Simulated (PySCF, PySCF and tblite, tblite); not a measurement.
# C6H10O2: a path driven as a shift of bonds, and NMR exchange, part 2 of 2

PySCF and tblite. Atoms count from 0. The steps go on from the part before.

### Step 11. Shieldings, saddle of leg 1: PBE0/pcSseg-1

The job: settings as JSON, then the geometry in Å.

```
{"job": {"kind": "nmr", "xc": "PBE0", "basis": "pcSseg-1", "pop": false}, "charge": 0, "multiplicity": 1}
C     -1.672373    -2.195589     0.412759
C     -1.219804    -1.146780    -0.272206
C     -0.216639    -0.158410     0.256541
C      1.079161    -0.172458    -0.574706
C      2.145131     0.782001    -0.063356
C     -0.810959     1.214642     0.225324
O     -1.234964     1.785766    -0.825635
O     -0.950012     1.977689     1.225441
H     -1.345923    -2.393382     1.438859
H     -2.386272    -2.896129    -0.027594
H     -1.567984    -0.960472    -1.295002
H      0.014872    -0.387168     1.307766
H      0.821311     0.066963    -1.619590
H      1.455966    -1.207591    -0.571503
H      2.416324     0.560187     0.980648
H      3.059378     0.708259    -0.670313
H      1.808871     1.829940    -0.102743
H     -1.396086     2.592530     0.175307
```

The log of the run:

```text
coarse grid: 14888 points
cycle   1  E = -384.3360016278  dE =  1.141e+00  |g| = 9.254e-01  |ddm| = 3.675e+00
cycle   2  E = -384.1378406342  dE =  1.982e-01  |g| = 1.423e+00  |ddm| = 1.366e+00
cycle   3  E = -384.4961328273  dE = -3.583e-01  |g| = 1.223e-01  |ddm| = 8.678e-01
cycle   4  E = -384.4993462210  dE = -3.213e-03  |g| = 4.832e-02  |ddm| = 1.474e-01
cycle   5  E = -384.4998207074  dE = -4.745e-04  |g| = 2.199e-02  |ddm| = 5.228e-02
cycle   6  E = -384.4999283846  dE = -1.077e-04  |g| = 5.675e-03  |ddm| = 1.748e-02
cycle   7  E = -384.4999329920  dE = -4.607e-06  |g| = 2.921e-03  |ddm| = 4.803e-03
final grid: 143384 points
cycle   8  E = -384.5700053895  dE = -2.938e-05  |g| = 1.433e-02  |ddm| = 3.318e-02
cycle   9  E = -384.5699322087  dE =  7.318e-05  |g| = 2.448e-02  |ddm| = 2.498e-02
cycle  10  E = -384.5700432660  dE = -1.111e-04  |g| = 3.872e-03  |ddm| = 1.625e-02
cycle  11  E = -384.5700460986  dE = -2.833e-06  |g| = 7.279e-04  |ddm| = 2.614e-03
cycle  12  E = -384.5700461933  dE = -9.463e-08  |g| = 1.680e-04  |ddm| = 5.671e-04
cycle  13  E = -384.5700461989  dE = -5.615e-09  |g| = 7.244e-05  |ddm| = 1.683e-04
cycle  14  E = -384.5700462001  dE = -1.235e-09  |g| = 1.762e-05  |ddm| = 6.661e-05
cycle  15  E = -384.5700462002  dE = -7.549e-11  |g| = 3.104e-06  |ddm| = 1.794e-05
converged SCF energy = -384.5700462002

GIAO shielding tensors (ppm)
atom      isotropic    diamagn.    paramagn.     s11        s22        s33       span
  0 C       58.701     253.565    -194.864    -54.306     75.710    154.697    209.003
  1 C       38.136     254.853    -216.717    -81.963     51.241    145.130    227.093
  2 C      133.506     245.783    -112.277    121.673    131.272    147.572     25.899
  3 C      152.241     247.892     -95.651    140.329    146.931    169.461     29.132
  4 C      170.487     246.477     -75.990    160.430    166.281    184.751     24.322
  5 C      -12.672     251.299    -263.971    -72.771    -62.262     97.016    169.787
  6 O      -38.130     399.355    -437.485   -183.650     14.736     54.523    238.173
  7 O      -68.599     399.568    -468.167   -190.617    -35.458     20.279    210.895
  8 H       25.733      30.833      -5.100     22.132     24.954     30.114      7.982
  9 H       25.812      27.820      -2.008     22.969     24.660     29.806      6.837
 10 H       25.102      31.040      -5.937     22.778     24.096     28.432      5.654
 11 H       28.335      33.670      -5.335     26.302     27.628     31.075      4.773
 12 H       29.429      31.628      -2.199     25.580     28.869     33.840      8.261
 13 H       29.834      31.439      -1.605     25.147     29.518     34.836      9.689
 14 H       30.307      29.520       0.787     26.230     28.272     36.419     10.189
 15 H       30.062      27.510       2.552     25.417     27.118     37.653     12.236
 16 H       30.313      29.601       0.713     25.728     29.764     35.448      9.721
 17 H       10.523      25.134     -14.610     -3.363     12.070     22.863     26.226
```

It took 32 s on 1 thread of Arm Neoverse V2, shared host; peak memory 0.87 GiB.

Key values: HOMO -7.93 eV, LUMO -0.51 eV; dipole 2.09 D.

The fields below are evaluated on a grid from the run's orbitals.

Frontier orbitals at PBE0/pcSseg-1, with the share of their density that lies nearest to each atom:

```csv
orbital,energy (eV),lies on
HOMO,-7.93,"C0, C1 about 36 % each"
LUMO,-0.51,"C5 25 %; C0, C1 about 16 % each; O6, O7 about 10 % each"
```

ELF in a plane through or near 8 of the atoms.

Ten even steps from '0' (0.00) to '9' (1.00):
```
0000000000000000000000000000
0000000000000000000000000000
0000000000000000000000000000
0000000000034200000000000000
0000000000158510000000000000
0000000000025210000000000000
0000000000013354000000000000
0000000310033424013541000000
0000007997005895357752100000
0000018999304615838867761000
0000003998657826728549995000
0000002643682763578449996000
0000049996667840267658982000
0000049996129991035421100000
0000004751019992001100000000
0000000000003520000000000000
0000000000000000000000000000
0000000000000000000000000000
0000000000000000000000000000
0000000000000000000000000000
```
The map spans 12.6 Å across and 11.0 Å up, centred on the molecule. Atoms in the plane (x, y in Å): C0 (2.7, -0.5), C2 (0.3, 0.0), C4 (-2.1, -0.8), C5 (-0.2, 1.5), H9 (3.7, -0.6), H15 (-2.8, -1.5), H16 (-2.6, 0.2), H17 (-0.7, 2.9).

On the surface of density 0.002 e/bohr³ the electrostatic potential runs from -1.31 V near O7 to 1.01 V near H17.

### Step 12. Shieldings, end: PBE0/pcSseg-1

The job: settings as JSON, then the geometry in Å.

```
{"job": {"kind": "nmr", "xc": "PBE0", "basis": "pcSseg-1", "pop": false}, "charge": 0, "multiplicity": 1}
C     -1.714145    -2.169972     0.270791
C     -1.223357    -1.120487    -0.387788
C     -0.192358    -0.176188     0.163341
C      1.064831    -0.138740    -0.720743
C      2.152265     0.786284    -0.199703
C     -0.778933     1.212384     0.316766
O     -1.189490     1.717451    -0.857772
O     -0.871995     1.820550     1.348740
H     -1.392029    -2.406492     1.290018
H     -2.455758    -2.831491    -0.184316
H     -1.570064    -0.902055    -1.404919
H      0.083040    -0.486240     1.182730
H      0.768190     0.159404    -1.740105
H      1.445310    -1.170367    -0.796112
H      2.463657     0.506504     0.819098
H      3.042443     0.749967    -0.845097
H      1.814398     1.834213    -0.163323
H     -1.550610     2.596768    -0.666376
```

The log of the run:

```text
coarse grid: 14888 points
cycle   1  E = -384.3838137826  dE =  1.062e+00  |g| = 9.350e-01  |ddm| = 3.674e+00
cycle   2  E = -384.0847799489  dE =  2.990e-01  |g| = 1.593e+00  |ddm| = 1.658e+00
cycle   3  E = -384.5352445855  dE = -4.505e-01  |g| = 2.954e-01  |ddm| = 1.190e+00
cycle   4  E = -384.5516526031  dE = -1.641e-02  |g| = 7.402e-02  |ddm| = 2.458e-01
cycle   5  E = -384.5524842681  dE = -8.317e-04  |g| = 2.477e-02  |ddm| = 5.353e-02
cycle   6  E = -384.5526196658  dE = -1.354e-04  |g| = 4.296e-03  |ddm| = 2.040e-02
cycle   7  E = -384.5526232251  dE = -3.559e-06  |g| = 1.516e-03  |ddm| = 3.868e-03
final grid: 143384 points
cycle   8  E = -384.6210779935  dE = -3.158e-05  |g| = 1.305e-02  |ddm| = 3.444e-02
cycle   9  E = -384.6210279878  dE =  5.001e-05  |g| = 2.101e-02  |ddm| = 2.288e-02
cycle  10  E = -384.6211105691  dE = -8.258e-05  |g| = 3.275e-03  |ddm| = 1.484e-02
cycle  11  E = -384.6211126453  dE = -2.076e-06  |g| = 4.136e-04  |ddm| = 2.233e-03
cycle  12  E = -384.6211126721  dE = -2.680e-08  |g| = 1.603e-04  |ddm| = 3.549e-04
cycle  13  E = -384.6211126777  dE = -5.525e-09  |g| = 2.494e-05  |ddm| = 1.400e-04
cycle  14  E = -384.6211126778  dE = -1.162e-10  |g| = 1.250e-05  |ddm| = 3.181e-05
converged SCF energy = -384.6211126778

GIAO shielding tensors (ppm)
atom      isotropic    diamagn.    paramagn.     s11        s22        s33       span
  0 C       59.758     253.449    -193.691    -52.401     77.539    154.138    206.538
  1 C       37.500     254.960    -217.460    -83.430     49.647    146.283    229.712
  2 C      126.441     247.381    -120.940    116.199    128.804    134.321     18.122
  3 C      153.661     247.546     -93.885    143.234    148.009    169.739     26.505
  4 C      170.480     246.390     -75.911    160.949    166.057    184.433     23.484
  5 C        8.713     252.749    -244.036    -94.079     41.741     78.477    172.556
  6 O      127.815     392.820    -265.005    -26.490    155.538    254.396    280.887
  7 O     -115.550     402.189    -517.740   -354.083   -223.949    231.382    585.465
  8 H       25.793      31.002      -5.209     22.299     24.943     30.137      7.838
  9 H       25.887      27.836      -1.949     23.055     24.689     29.919      6.864
 10 H       25.103      30.904      -5.801     22.606     24.032     28.671      6.065
 11 H       28.678      34.338      -5.660     26.950     27.787     31.295      4.345
 12 H       29.471      31.357      -1.886     25.796     28.792     33.824      8.028
 13 H       29.925      31.231      -1.305     25.324     29.431     35.020      9.696
 14 H       30.309      29.665       0.644     26.156     28.225     36.547     10.391
 15 H       30.108      27.476       2.632     25.494     27.183     37.647     12.153
 16 H       30.391      29.659       0.732     25.875     30.043     35.254      9.378
 17 H       25.785      30.665      -4.880     20.305     23.077     33.973     13.668
```

Run time: 25 s. Hardware: 1 thread of Arm Neoverse V2, shared host; peak memory 0.91 GiB.

This run: HOMO -7.51 eV, LUMO -0.21 eV; dipole 1.76 D.

### Step 13. The path in numbers

The job: settings as JSON, then the geometry in Å.

```
{"job": {"smiles": "C=CC(CC)C(=O)O", "charge": 0, "mult": 1, "motion": "shift", "what": "1,3-shift across a carboxyl group", "atoms": [17, 7, 6], "drives": [{"terms": [["d", [17, 7], 1], ["d", [17, 6], -1]], "neg": true, "n": 14}], "study": "path", "level": {"kind": "nmr", "xc": "PBE0", "basis": "pcSseg-1"}, "fields": [200, 360, 800], "first": 0, "seed": 811, "refine": {"xc": "PBE0", "basis": "def2-SVP"}, "kind": "path"}, "charge": 0, "multiplicity": 1}
C     -1.738533    -2.027125     0.357463
C     -1.144508    -1.160893    -0.440586
C     -0.154194    -0.127761     0.022020
C      1.138620    -0.196695    -0.800306
C      2.208933     0.733888    -0.244728
C     -0.828388     1.216753    -0.164978
O     -0.962965     1.795558    -1.208369
O     -1.309964     1.691545     0.990605
H     -1.544895    -2.049815     1.417384
H     -2.440694    -2.752893    -0.015547
H     -1.353532    -1.143384    -1.501486
H      0.053074    -0.261683     1.086532
H      0.909413     0.082332    -1.830176
H      1.502462    -1.226090    -0.794124
H      2.441158     0.481442     0.787990
H      3.120673     0.653094    -0.831558
H      1.870140     1.766854    -0.280112
H     -1.775558     2.531192     0.847765
```

The log of the run:

```text
stationary points (kcal/mol above the start)
  n  kind          group   xTB      DFT    lowest mode
  0  minimum      C1       0.00     0.00      34.1
  1  saddle       C1      34.03    32.45   -1769.5
  2  minimum      C1       0.45     0.31      40.3

GFN2-xTB energies: T/K, barrier G, reaction G (kcal/mol), k forward, k back (1/s)
 150.00    30.88     0.53   3.18e-33    1.9e-32
 200.00    30.88     0.55   7.56e-22   2.98e-21
 250.00    30.88     0.56   5.23e-15   1.61e-14
 298.15    30.90     0.57   1.39e-10   3.63e-10
 350.00    30.93     0.58   3.55e-07   8.18e-07
 400.00    30.97     0.59     0.0001   0.000211
 500.00    31.07     0.61      0.272      0.505

PBE0-D3(BJ)/def2-SVP energies: T/K, barrier G, reaction G (kcal/mol), k forward, k back (1/s)
 150.00    29.37     0.36   5.06e-31   1.68e-30
 200.00    29.37     0.37   3.39e-20   8.59e-20
 250.00    29.37     0.38    1.1e-13   2.36e-13
 298.15    29.39     0.39   1.78e-09   3.46e-09
 350.00    29.42     0.40   3.12e-06   5.58e-06
 400.00    29.46     0.42   0.000671    0.00113
 500.00    29.56     0.44       1.25       1.94

PBE0/pcSseg-1 + D3(BJ) energies: T/K, barrier G, reaction G (kcal/mol), k forward, k back (1/s)
 150.00    29.30     0.40   6.32e-31   2.39e-30
 200.00    29.30     0.41      4e-20   1.12e-19
 250.00    29.31     0.42   1.25e-13   2.92e-13
 298.15    29.32     0.43   1.99e-09   4.14e-09
 350.00    29.35     0.44   3.43e-06    6.5e-06
 400.00    29.39     0.46   0.000729    0.00129
 500.00    29.50     0.48       1.33       2.15
```

Barriers by level (kcal/mol; entropies in cal/(mol K)). Zero-point and thermal terms come from xTB in every row. ΔG‡ leaves symmetry out; the rate counts one path; effective ΔG‡, where given, is the barrier that would give that rate by Eyring's equation alone:

```csv
level,ΔE‡,with zero-point,ΔH‡,ΔS‡,ΔG‡ (298 K),ΔE of reaction,k at 298 K (1/s),effective ΔG‡
GFN2-xTB,34.03,30.90,30.78,-0.4,30.90,0.45,1.4e-10,30.90
PBE0-D3(BJ)/def2-SVP,32.51,29.39,29.27,-0.4,29.39,0.27,1.8e-09,29.39
PBE0/pcSseg-1 + D3(BJ),32.45,29.32,29.21,-0.4,29.32,0.31,2e-09,29.32
```

Sites that the driver pairs across this motion, and where their lines would merge (no couplings; faster rotations or exchange between molecules can average them sooner):

```csv
nucleus,sites: shielding (ppm),proton frequency (MHz),spread (Hz),coalescence (K),lines at 298 K
17O,O7: 114.8; O7 (end): -115.5,800,24996,755,–
17O,O6: -87.4; O6 (end): 127.8,800,23348,753,–
13C,C2: 129.5; C2 (end): 126.4,800,613,636,–
13C,C5: 6.6; C5 (end): 8.7,800,423,626,–
13C,C3: 155.4; C3 (end): 153.7,800,350,621,–
1H,H10: 25.35; H10 (end): 25.10,800,195,606,–
13C,C0: 58.8; C0 (end): 59.8,800,186,605,–
13C,C1: 36.7; C1 (end): 37.5,800,164,602,–
```

Rows that set an atom against itself at the end compare its shielding in the two forms.

Lines of quadrupolar nuclei are broad, so their coalescence could hardly be seen.

### Step 14. Summary of results

What follows sums up all 2 parts.

```
                        quantity                               value
barrier (PBE0/pcSseg-1 + D3(BJ))  ΔE‡ 32.5, ΔG‡(298 K) 29.3 kcal/mol
              barrier (GFN2-xTB)                   ΔE‡ 34.0 kcal/mol
                   rate at 298 K                           2e-09 s⁻¹
                 end of the path         0.3 kcal/mol from the start
```

**Reading.** DFT puts the top 32.5 kcal/mol above the start (xTB: 34.0); the rate from the DFT barrier is 2e-09 s⁻¹ at 298 K. An error of 1.4 kcal/mol changes that rate tenfold. The moving atom is hydrogen and the barrier is narrow, so tunnelling, which is left out, should speed the exchange.
